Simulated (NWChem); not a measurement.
# cyclopentadiene (C$_{5}$H$_{6}$); SMILES C1=CCC=C1

```xyz
11

C      0.7341     0.0000    -0.9982
C      1.1839     0.0000     0.2886
C      0.0000     0.0000     1.2154
C     -1.1839     0.0000     0.2886
C     -0.7341     0.0000    -0.9982
H      1.3590     0.0000    -1.9029
H      2.2307     0.0000     0.6209
H      0.0000     0.8851     1.8936
H      0.0000    -0.8851     1.8936
H     -2.2307     0.0000     0.6209
H     -1.3590     0.0000    -1.9029
```
Atoms are numbered in this order, from 1.

Computed with NWChem. Pople sets run with spherical d functions. Structure relaxed at the PBE-D3(BJ)/def2-SVP level.

Q: Taking PBE0/6-311G** as the yardstick, which of these has the fewest basis functions while keeping “highest occupied level (eV)” within 0.2 eV of it: PBE0/STO-3G; PBE0/6-31G*; PBE0/6-31+G*; PBE0/3-21G?

A: PBE0/3-21G (a larger set in the list lies outside the tolerance).
```
level          basis functions  highest occupied level (eV)
-------------  ---------------  ---------------------------
PBE0/STO-3G                 31                        -4.30
PBE0/3-21G                  57                        -6.10
PBE0/6-31G*                 82                        -5.98
PBE0/6-31+G*               102                        -6.25
PBE0/6-311G**              126                        -6.22
```

The yardstick is one finite set, not the basis-set limit.
